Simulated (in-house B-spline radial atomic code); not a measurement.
**Rg⁴⁺: a fraction of an electron removed from 7s**

How does the LDA (VWN5) energy of Rg⁴⁺ change when part of an electron is removed from 7s?

The numbers are computed with in-house B-spline radial atomic code version 1 (scalar-relativistic (spin-free one-electron X2C) LDA (Slater, VWN5), spin-polarised, spherical fractional occupations, Fermi nucleus, basis-set limit), except any that are marked as measured or tabulated.

### Step 1. The system

- element: roentgenium (Z = 111)
- charge: +4
- electrons: 107
- configuration: [Rn] 5f14 6d5 7s2
- Hamiltonian: scalar-relativistic (X2C)
- nucleus: Fermi, rms radius 6.052 fm

Outer shells as boxes (Hund's rule):

[Rn] 5f14 6d5 7s2
```
[Rn] core
5f [↑↓][↑↓][↑↓][↑↓][↑↓][↑↓][↑↓]
6d [↑ ][↑ ][↑ ][↑ ][↑ ]
7s [↑↓]
```

Where spins are not typed, each open shell is filled with up spins first.

### Step 2. The start, at fraction 0

Input settings:

```ini
Z = 111
electrons = 107.0
configuration = [Rn] 5f14 6d5 7s2
hamiltonian = x2c
method = lda,vwn
spin_polarised = True
nucleus = fermi
rms_radius = 6.0522139476378785
mass_number = 282
atomic_mass = 282.169343
speed_of_light = 137.035999084
```

Results of the run (chosen fields of its result record, rounded):

```text
{
  "status": "converged",
  "scf [iteration, energy, orbital gradient]": [
    [1, -45850.4554295, 3.13],
    [2, -45859.340333, 0.339],
    [3, -45860.5652951, 0.137],
    [4, -45860.6724391, 0.053],
    [5, -45860.6824912, 0.0133],
    [6, -45860.6842193, 0.00193],
    [7, -45860.684263, 0.000295],
    [8, -45860.6842651, 2.79e-05],
    [9, -45860.6842651, 5.16e-07]
  ],
  "energy [hartree]": {"total": -45860.6842651, "kinetic": 64767.8891664, "nuclear": -126279.459408, "coulomb": 16328.2632076, "xc": -677.377231191},
  "orbitals [hartree, bohr; first row names the columns]": [
    ["name", "occ", "eps", "<r>", "<r^2>", "<1/r>", "r_max"],
    ["1s up", 1.0, -6841.7844, 0.0089395, 0.0001216, 227.12, 0.0042562],
    ["1s down", 1.0, -6841.7844, 0.0089395, 0.0001216, 227.12, 0.0042562],
    ["2s up", 1.0, -1386.4659, 0.040677, 0.0020418, 56.748, 0.034674],
    ["2s down", 1.0, -1386.4577, 0.040677, 0.0020418, 56.748, 0.034673],
    ["2p up", 3.0, -1067.9211, 0.040831, 0.0020732, 32.443, 0.030993],
    ["2p down", 3.0, -1067.9135, 0.040831, 0.0020732, 32.444, 0.030993],
    ["3s up", 1.0, -371.87875, 0.1085, 0.013666, 19.003, 0.10123],
    ["3s down", 1.0, -371.87457, 0.1085, 0.013665, 19.003, 0.10123],
    ["3p up", 3.0, -286.54151, 0.11684, 0.015992, 12.72, 0.1082],
    ["3p down", 3.0, -286.5373, 0.11684, 0.015992, 12.72, 0.1082],
    ["3d up", 5.0, -226.52997, 0.10935, 0.013973, 10.957, 0.090273],
    ["3d down", 5.0, -226.52373, 0.10935, 0.013973, 10.957, 0.090274],
    ["4s up", 1.0, -106.78935, 0.23314, 0.061627, 7.8201, 0.22468],
    ["4s down", 1.0, -106.78226, 0.23314, 0.061627, 7.82, 0.22468],
    ["4p up", 3.0, -78.99605, 0.25887, 0.076323, 5.7127, 0.24844],
    ["4p down", 3.0, -78.989208, 0.25887, 0.07632, 5.7127, 0.24844],
    ["4d up", 5.0, -56.542405, 0.26989, 0.083785, 4.9503, 0.2533],
    ["4d down", 5.0, -56.534595, 0.26988, 0.083779, 4.9504, 0.2533],
    ["5s up", 1.0, -28.695383, 0.46193, 0.23899, 3.5202, 0.44808],
    ["5s down", 1.0, -28.680568, 0.46193, 0.239, 3.5202, 0.44807],
    ["5p up", 3.0, -19.378066, 0.52919, 0.31465, 2.6887, 0.50792],
    ["5p down", 3.0, -19.363749, 0.52916, 0.31458, 2.6887, 0.50795],
    ["4f up", 7.0, -36.618879, 0.25679, 0.076039, 4.5607, 0.21322],
    ["4f down", 7.0, -36.611495, 0.25677, 0.07603, 4.5609, 0.21322],
    ["5d up", 5.0, -11.330055, 0.60376, 0.41318, 2.2369, 0.56381],
    ["5d down", 5.0, -11.313991, 0.60331, 0.41243, 2.2381, 0.56385],
    ["6s up", 1.0, -6.566383, 0.95097, 1.0068, 1.5161, 0.89409],
    ["6s down", 1.0, -6.5060253, 0.94618, 0.99667, 1.5266, 0.89156],
    ["6p up", 3.0, -4.0662169, 1.1667, 1.5196, 1.1377, 1.0726],
    ["6p down", 3.0, -3.9691871, 1.1599, 1.5032, 1.1475, 1.0667],
    ["5f up", 7.0, -4.2760403, 0.73022, 0.62082, 1.7801, 0.62748],
    ["5f down", 7.0, -4.2469043, 0.72636, 0.61336, 1.7877, 0.62698],
    ["6d up", 5.0, -2.0255378, 1.5673, 2.7673, 0.81706, 1.377],
    ["7s up", 1.0, -1.8573646, 2.0737, 4.7616, 0.63632, 1.9299],
    ["7s down", 1.0, -1.7684173, 2.1146, 4.9533, 0.61991, 1.9506]
  ],
  "sum_r [bohr^k]": {"-1": 1235.331, "1": 51.90079, "2": 52.5195}
}
```

Wall time 0.19 s (1 thread, shared host).

### Step 3. 0.09 electron removed from 7s

Changes to the settings of step 2:

```diff
@@ -1,4 +1,4 @@
 Z = 111
-electrons = 107.0
-configuration = [Rn] 5f14 6d5 7s2
+electrons = 106.91
+configuration = [Rn] 5f14 6d5 7s1.91
 hamiltonian = x2c
```

Result record:

```text
{
  "status": "converged",
  "scf [iteration, energy, orbital gradient]": [
    [1, -45850.1882, 3.13],
    [2, -45859.1402293, 0.337],
    [3, -45860.4033101, 0.138],
    [4, -45860.5116596, 0.0531],
    [5, -45860.5218774, 0.0134],
    [6, -45860.5236224, 0.00192],
    [7, -45860.5236648, 0.000298],
    [8, -45860.5236669, 2.57e-05],
    [9, -45860.5236669, 3.15e-07]
  ],
  "energy [hartree]": {"total": -45860.5236669, "kinetic": 64767.6249555, "nuclear": -126274.694765, "coulomb": 16323.8897342, "xc": -677.343591588},
  "orbitals [hartree, bohr; first row names the columns]": [
    ["name", "occ", "eps", "<r>"],
    ["1s up", 1.0, -6841.8265, 0.0089395],
    ["1s down", 1.0, -6841.8262, 0.0089395],
    ["2s up", 1.0, -1386.5074, 0.040677],
    ["2s down", 1.0, -1386.4991, 0.040677],
    ["2p up", 3.0, -1067.9625, 0.040831],
    ["2p down", 3.0, -1067.9549, 0.040831],
    ["3s up", 1.0, -371.92005, 0.1085],
    ["3s down", 1.0, -371.9158, 0.1085],
    ["3p up", 3.0, -286.58279, 0.11684],
    ["3p down", 3.0, -286.57852, 0.11684],
    ["3d up", 5.0, -226.57124, 0.10935],
    ["3d down", 5.0, -226.56493, 0.10935],
    ["4s up", 1.0, -106.83059, 0.23314],
    ["4s down", 1.0, -106.82341, 0.23314],
    ["4p up", 3.0, -79.037283, 0.25887],
    ["4p down", 3.0, -79.030348, 0.25887],
    ["4d up", 5.0, -56.58363, 0.26988],
    ["4d down", 5.0, -56.57572, 0.26988],
    ["5s up", 1.0, -28.736509, 0.46192],
    ["5s down", 1.0, -28.72154, 0.46193],
    ["5p up", 3.0, -19.419152, 0.52919],
    ["5p down", 3.0, -19.404666, 0.52916],
    ["4f up", 7.0, -36.660099, 0.25678],
    ["4f down", 7.0, -36.652621, 0.25677],
    ["5d up", 5.0, -11.371092, 0.60375],
    ["5d down", 5.0, -11.354817, 0.6033],
    ["6s up", 1.0, -6.6070819, 0.95093],
    ["6s down", 1.0, -6.5462173, 0.94608],
    ["6p up", 3.0, -4.1065398, 1.1665],
    ["6p down", 3.0, -4.0085215, 1.1594],
    ["5f up", 7.0, -4.3169581, 0.73019],
    ["5f down", 7.0, -4.2875107, 0.72628],
    ["6d up", 5.0, -2.0643383, 1.5652],
    ["7s up", 1.0, -1.8929736, 2.0689],
    ["7s down", 0.91, -1.8004294, 2.1095]
  ],
  "sum_r [bohr^k]": {"-1": 1235.287, "1": 51.68762, "2": 51.97944},
  "energy_minus_base [hartree]": 0.16059817
}
```

It took 0.19 s on 1 thread, shared host.

energy_minus_base is the energy less that of the reference run.

### Step 4. 0.16 electron removed from 7s

Changes to the settings of step 3:

```diff
@@ -1,4 +1,4 @@
 Z = 111
-electrons = 106.91
-configuration = [Rn] 5f14 6d5 7s1.91
+electrons = 106.84
+configuration = [Rn] 5f14 6d5 7s1.84
 hamiltonian = x2c
```

Result record:

```text
{
  "status": "converged",
  "scf [iteration, energy, orbital gradient]": [
    [1, -45849.9706287, 3.13],
    [2, -45858.9796952, 0.336],
    [3, -45860.2752175, 0.138],
    [4, -45860.3846041, 0.0531],
    [5, -45860.3949624, 0.0135],
    [6, -45860.3967221, 0.00191],
    [7, -45860.3967636, 0.0003],
    [8, -45860.3967657, 2.47e-05],
    [9, -45860.3967657, 2.29e-07]
  ],
  "energy [hartree]": {"total": -45860.3967657, "kinetic": 64767.4163764, "nuclear": -126270.973428, "coulomb": 16320.4778095, "xc": -677.317524082},
  "orbitals [hartree, bohr; first row names the columns]": [
    ["name", "occ", "eps", "<r>"],
    ["1s up", 1.0, -6841.8594, 0.0089395],
    ["1s down", 1.0, -6841.8589, 0.0089395],
    ["2s up", 1.0, -1386.5398, 0.040677],
    ["2s down", 1.0, -1386.5314, 0.040677],
    ["2p up", 3.0, -1067.9949, 0.040831],
    ["2p down", 3.0, -1067.9872, 0.040831],
    ["3s up", 1.0, -371.95228, 0.1085],
    ["3s down", 1.0, -371.94799, 0.1085],
    ["3p up", 3.0, -286.61502, 0.11684],
    ["3p down", 3.0, -286.6107, 0.11684],
    ["3d up", 5.0, -226.60346, 0.10935],
    ["3d down", 5.0, -226.5971, 0.10935],
    ["4s up", 1.0, -106.86279, 0.23314],
    ["4s down", 1.0, -106.85554, 0.23314],
    ["4p up", 3.0, -79.069474, 0.25887],
    ["4p down", 3.0, -79.062466, 0.25887],
    ["4d up", 5.0, -56.615815, 0.26988],
    ["4d down", 5.0, -56.607825, 0.26988],
    ["5s up", 1.0, -28.768615, 0.46192],
    ["5s down", 1.0, -28.753525, 0.46193],
    ["5p up", 3.0, -19.451227, 0.52919],
    ["5p down", 3.0, -19.436607, 0.52916],
    ["4f up", 7.0, -36.69228, 0.25678],
    ["4f down", 7.0, -36.684727, 0.25677],
    ["5d up", 5.0, -11.403127, 0.60375],
    ["5d down", 5.0, -11.386688, 0.60329],
    ["6s up", 1.0, -6.6388499, 0.95089],
    ["6s down", 1.0, -6.5775859, 0.94601],
    ["6p up", 3.0, -4.1380094, 1.1663],
    ["6p down", 3.0, -4.0392084, 1.1591],
    ["5f up", 7.0, -4.3488995, 0.73016],
    ["5f down", 7.0, -4.3192072, 0.72622],
    ["6d up", 5.0, -2.0946107, 1.5636],
    ["7s up", 1.0, -1.9207439, 2.0653],
    ["7s down", 0.84, -1.825323, 2.1055]
  ],
  "sum_r [bohr^k]": {"-1": 1235.254, "1": 51.52247, "2": 51.56278},
  "energy_minus_base [hartree]": 0.2874994
}
```

Wall time 0.19 s (1 thread, shared host).

### Step 5. 0.32 electron removed from 7s

Changes to the settings of step 4:

```diff
@@ -1,4 +1,4 @@
 Z = 111
-electrons = 106.84
-configuration = [Rn] 5f14 6d5 7s1.84
+electrons = 106.68
+configuration = [Rn] 5f14 6d5 7s1.68
 hamiltonian = x2c
```

Result record:

```text
{
  "status": "converged",
  "scf [iteration, energy, orbital gradient]": [
    [1, -45849.4567543, 3.13],
    [2, -45858.5956039, 0.332],
    [3, -45859.9758023, 0.139],
    [4, -45860.0876408, 0.0533],
    [5, -45860.098329, 0.0137],
    [6, -45860.100123, 0.00189],
    [7, -45860.1001624, 0.000303],
    [8, -45860.1001645, 2.28e-05],
    [9, -45860.1001645, 5.1e-07]
  ],
  "energy [hartree]": {"total": -45860.1001645, "kinetic": 64766.9293528, "nuclear": -126262.416861, "coulomb": 16312.6456435, "xc": -677.258299883},
  "orbitals [hartree, bohr; first row names the columns]": [
    ["name", "occ", "eps", "<r>"],
    ["1s up", 1.0, -6841.9349, 0.0089395],
    ["1s down", 1.0, -6841.9341, 0.0089395],
    ["2s up", 1.0, -1386.6142, 0.040677],
    ["2s down", 1.0, -1386.6057, 0.040677],
    ["2p up", 3.0, -1068.0693, 0.040831],
    ["2p down", 3.0, -1068.0614, 0.040831],
    ["3s up", 1.0, -372.02637, 0.1085],
    ["3s down", 1.0, -372.02195, 0.1085],
    ["3p up", 3.0, -286.68908, 0.11684],
    ["3p down", 3.0, -286.68465, 0.11684],
    ["3d up", 5.0, -226.6775, 0.10935],
    ["3d down", 5.0, -226.67102, 0.10935],
    ["4s up", 1.0, -106.93679, 0.23314],
    ["4s down", 1.0, -106.92938, 0.23314],
    ["4p up", 3.0, -79.143446, 0.25887],
    ["4p down", 3.0, -79.136269, 0.25887],
    ["4d up", 5.0, -56.689772, 0.26988],
    ["4d down", 5.0, -56.681599, 0.26988],
    ["5s up", 1.0, -28.842387, 0.46192],
    ["5s down", 1.0, -28.827018, 0.46193],
    ["5p up", 3.0, -19.524926, 0.52919],
    ["5p down", 3.0, -19.509998, 0.52915],
    ["4f up", 7.0, -36.766229, 0.25678],
    ["4f down", 7.0, -36.758503, 0.25677],
    ["5d up", 5.0, -11.476736, 0.60374],
    ["5d down", 5.0, -11.459914, 0.60328],
    ["6s up", 1.0, -6.711831, 0.95082],
    ["6s down", 1.0, -6.6496359, 0.94583],
    ["6p up", 3.0, -4.2102885, 1.1659],
    ["6p down", 3.0, -4.1096511, 1.1582],
    ["5f up", 7.0, -4.4222868, 0.73009],
    ["5f down", 7.0, -4.392025, 0.72609],
    ["6d up", 5.0, -2.1641087, 1.5598],
    ["7s up", 1.0, -1.9844537, 2.0571],
    ["7s down", 0.68, -1.882182, 2.0964]
  ],
  "sum_r [bohr^k]": {"-1": 1235.176, "1": 51.14707, "2": 50.62133},
  "energy_minus_base [hartree]": 0.584100557
}
```

Run time: 0.18 s. Hardware: 1 thread, shared host.

### Step 6. 0.49 electron removed from 7s

Changes to the settings of step 5:

```diff
@@ -1,4 +1,4 @@
 Z = 111
-electrons = 106.68
-configuration = [Rn] 5f14 6d5 7s1.68
+electrons = 106.51
+configuration = [Rn] 5f14 6d5 7s1.51
 hamiltonian = x2c
```

Result record:

```text
{
  "status": "converged",
  "scf [iteration, energy, orbital gradient]": [
    [1, -45848.8698203, 3.13],
    [2, -45858.159639, 0.329],
    [3, -45859.6473132, 0.14],
    [4, -45859.7621101, 0.0534],
    [5, -45859.7731912, 0.0139],
    [6, -45859.7750267, 0.00188],
    [7, -45859.775064, 0.000304],
    [8, -45859.7750661, 2.12e-05],
    [9, -45859.7750661, 8.06e-07]
  ],
  "energy [hartree]": {"total": -45859.7750661, "kinetic": 64766.3961607, "nuclear": -126253.24936, "coulomb": 16304.2741456, "xc": -677.196012073},
  "orbitals [hartree, bohr; first row names the columns]": [
    ["name", "occ", "eps", "<r>"],
    ["1s up", 1.0, -6842.0158, 0.0089395],
    ["1s down", 1.0, -6842.0146, 0.0089395],
    ["2s up", 1.0, -1386.6939, 0.040677],
    ["2s down", 1.0, -1386.6852, 0.040677],
    ["2p up", 3.0, -1068.1489, 0.040831],
    ["2p down", 3.0, -1068.1409, 0.040831],
    ["3s up", 1.0, -372.10568, 0.1085],
    ["3s down", 1.0, -372.10113, 0.1085],
    ["3p up", 3.0, -286.76836, 0.11684],
    ["3p down", 3.0, -286.76381, 0.11684],
    ["3d up", 5.0, -226.75676, 0.10935],
    ["3d down", 5.0, -226.75015, 0.10935],
    ["4s up", 1.0, -107.01599, 0.23314],
    ["4s down", 1.0, -107.00841, 0.23314],
    ["4p up", 3.0, -79.22263, 0.25887],
    ["4p down", 3.0, -79.215268, 0.25887],
    ["4d up", 5.0, -56.768939, 0.26988],
    ["4d down", 5.0, -56.760567, 0.26988],
    ["5s up", 1.0, -28.92135, 0.46192],
    ["5s down", 1.0, -28.905678, 0.46193],
    ["5p up", 3.0, -19.60381, 0.52918],
    ["5p down", 3.0, -19.588548, 0.52914],
    ["4f up", 7.0, -36.845387, 0.25678],
    ["4f down", 7.0, -36.837473, 0.25677],
    ["5d up", 5.0, -11.555519, 0.60373],
    ["5d down", 5.0, -11.538282, 0.60326],
    ["6s up", 1.0, -6.7899253, 0.95073],
    ["6s down", 1.0, -6.7267123, 0.94564],
    ["6p up", 3.0, -4.2876069, 1.1655],
    ["6p down", 3.0, -4.1849411, 1.1573],
    ["5f up", 7.0, -4.5008276, 0.73001],
    ["5f down", 7.0, -4.4699455, 0.72593],
    ["6d up", 5.0, -2.2384011, 1.5559],
    ["7s up", 1.0, -2.0524802, 2.0484],
    ["7s down", 0.51, -1.9424846, 2.0868]
  ],
  "sum_r [bohr^k]": {"-1": 1235.092, "1": 50.75131, "2": 49.63717},
  "energy_minus_base [hartree]": 0.909198998
}
```

It took 0.18 s on 1 thread, shared host.

### Step 7. 0.5 electron removed from 7s

Changes to the settings of step 6:

```diff
@@ -1,4 +1,4 @@
 Z = 111
-electrons = 106.51
-configuration = [Rn] 5f14 6d5 7s1.51
+electrons = 106.5
+configuration = [Rn] 5f14 6d5 7s1.5
 hamiltonian = x2c
```

Result record:

```text
{
  "status": "converged",
  "scf [iteration, energy, orbital gradient]": [
    [1, -45848.8340785, 3.13],
    [2, -45858.1330352, 0.329],
    [3, -45859.6276604, 0.14],
    [4, -45859.7426409, 0.0534],
    [5, -45859.7537461, 0.0139],
    [6, -45859.7555843, 0.00187],
    [7, -45859.7556214, 0.000304],
    [8, -45859.7556235, 2.11e-05],
    [9, -45859.7556235, 8.23e-07]
  ],
  "energy [hartree]": {"total": -45859.7556235, "kinetic": 64766.3642897, "nuclear": -126252.707683, "coulomb": 16303.7801409, "xc": -677.192371208},
  "orbitals [hartree, bohr; first row names the columns]": [
    ["name", "occ", "eps", "<r>"],
    ["1s up", 1.0, -6842.0205, 0.0089395],
    ["1s down", 1.0, -6842.0194, 0.0089395],
    ["2s up", 1.0, -1386.6986, 0.040677],
    ["2s down", 1.0, -1386.6899, 0.040677],
    ["2p up", 3.0, -1068.1536, 0.040831],
    ["2p down", 3.0, -1068.1456, 0.040831],
    ["3s up", 1.0, -372.11036, 0.1085],
    ["3s down", 1.0, -372.10581, 0.1085],
    ["3p up", 3.0, -286.77304, 0.11684],
    ["3p down", 3.0, -286.76848, 0.11684],
    ["3d up", 5.0, -226.76144, 0.10935],
    ["3d down", 5.0, -226.75483, 0.10935],
    ["4s up", 1.0, -107.02067, 0.23314],
    ["4s down", 1.0, -107.01308, 0.23314],
    ["4p up", 3.0, -79.227307, 0.25887],
    ["4p down", 3.0, -79.219934, 0.25887],
    ["4d up", 5.0, -56.773615, 0.26988],
    ["4d down", 5.0, -56.76523, 0.26988],
    ["5s up", 1.0, -28.926013, 0.46192],
    ["5s down", 1.0, -28.910323, 0.46193],
    ["5p up", 3.0, -19.608468, 0.52918],
    ["5p down", 3.0, -19.593186, 0.52914],
    ["4f up", 7.0, -36.850062, 0.25678],
    ["4f down", 7.0, -36.842136, 0.25677],
    ["5d up", 5.0, -11.560172, 0.60373],
    ["5d down", 5.0, -11.54291, 0.60326],
    ["6s up", 1.0, -6.7945366, 0.95073],
    ["6s down", 1.0, -6.7312627, 0.94563],
    ["6p up", 3.0, -4.2921715, 1.1655],
    ["6p down", 3.0, -4.1893838, 1.1573],
    ["5f up", 7.0, -4.5054656, 0.73],
    ["5f down", 7.0, -4.4745464, 0.72592],
    ["6d up", 5.0, -2.2427853, 1.5557],
    ["7s up", 1.0, -2.0564919, 2.0479],
    ["7s down", 0.5, -1.9460269, 2.0862]
  ],
  "sum_r [bohr^k]": {"-1": 1235.087, "1": 50.72813, "2": 49.57978},
  "energy_minus_base [hartree]": 0.928641586
}
```

Wall time 0.17 s (1 thread, shared host).

### Step 8. 0.52 electron removed from 7s

Changes to the settings of step 7:

```diff
@@ -1,4 +1,4 @@
 Z = 111
-electrons = 106.5
-configuration = [Rn] 5f14 6d5 7s1.5
+electrons = 106.48
+configuration = [Rn] 5f14 6d5 7s1.48
 hamiltonian = x2c
```

Result record:

```text
{
  "status": "converged",
  "scf [iteration, energy, orbital gradient]": [
    [1, -45848.7619849, 3.13],
    [2, -45858.079506, 0.328],
    [3, -45859.5882414, 0.14],
    [4, -45859.7035952, 0.0535],
    [5, -45859.7147497, 0.0139],
    [6, -45859.7165931, 0.00187],
    [7, -45859.71663, 0.000304],
    [8, -45859.7166321, 2.09e-05],
    [9, -45859.7166321, 8.58e-07]
  ],
  "energy [hartree]": {"total": -45859.7166321, "kinetic": 64766.3003788, "nuclear": -126251.62353, "coulomb": 16302.7916172, "xc": -677.185097733},
  "orbitals [hartree, bohr; first row names the columns]": [
    ["name", "occ", "eps", "<r>"],
    ["1s up", 1.0, -6842.0301, 0.0089395],
    ["1s down", 1.0, -6842.0289, 0.0089395],
    ["2s up", 1.0, -1386.7081, 0.040677],
    ["2s down", 1.0, -1386.6993, 0.040677],
    ["2p up", 3.0, -1068.163, 0.040831],
    ["2p down", 3.0, -1068.155, 0.040831],
    ["3s up", 1.0, -372.11974, 0.1085],
    ["3s down", 1.0, -372.11516, 0.1085],
    ["3p up", 3.0, -286.78241, 0.11684],
    ["3p down", 3.0, -286.77784, 0.11684],
    ["3d up", 5.0, -226.77081, 0.10935],
    ["3d down", 5.0, -226.76418, 0.10935],
    ["4s up", 1.0, -107.03003, 0.23314],
    ["4s down", 1.0, -107.02242, 0.23314],
    ["4p up", 3.0, -79.236666, 0.25887],
    ["4p down", 3.0, -79.229271, 0.25887],
    ["4d up", 5.0, -56.782972, 0.26988],
    ["4d down", 5.0, -56.774563, 0.26988],
    ["5s up", 1.0, -28.935346, 0.46192],
    ["5s down", 1.0, -28.919619, 0.46193],
    ["5p up", 3.0, -19.617791, 0.52918],
    ["5p down", 3.0, -19.602469, 0.52914],
    ["4f up", 7.0, -36.859418, 0.25678],
    ["4f down", 7.0, -36.85147, 0.25677],
    ["5d up", 5.0, -11.569483, 0.60373],
    ["5d down", 5.0, -11.552171, 0.60326],
    ["6s up", 1.0, -6.8037648, 0.95072],
    ["6s down", 1.0, -6.7403689, 0.9456],
    ["6p up", 3.0, -4.3013062, 1.1654],
    ["6p down", 3.0, -4.1982737, 1.1571],
    ["5f up", 7.0, -4.5147474, 0.72999],
    ["5f down", 7.0, -4.483754, 0.72591],
    ["6d up", 5.0, -2.2515584, 1.5552],
    ["7s up", 1.0, -2.0645183, 2.0469],
    ["7s down", 0.48, -1.9531097, 2.0851]
  ],
  "sum_r [bohr^k]": {"-1": 1235.077, "1": 50.6818, "2": 49.46517},
  "energy_minus_base [hartree]": 0.967633004
}
```

Run time: 0.17 s. Hardware: 1 thread, shared host.

(Part 1 of 2 ends here.)
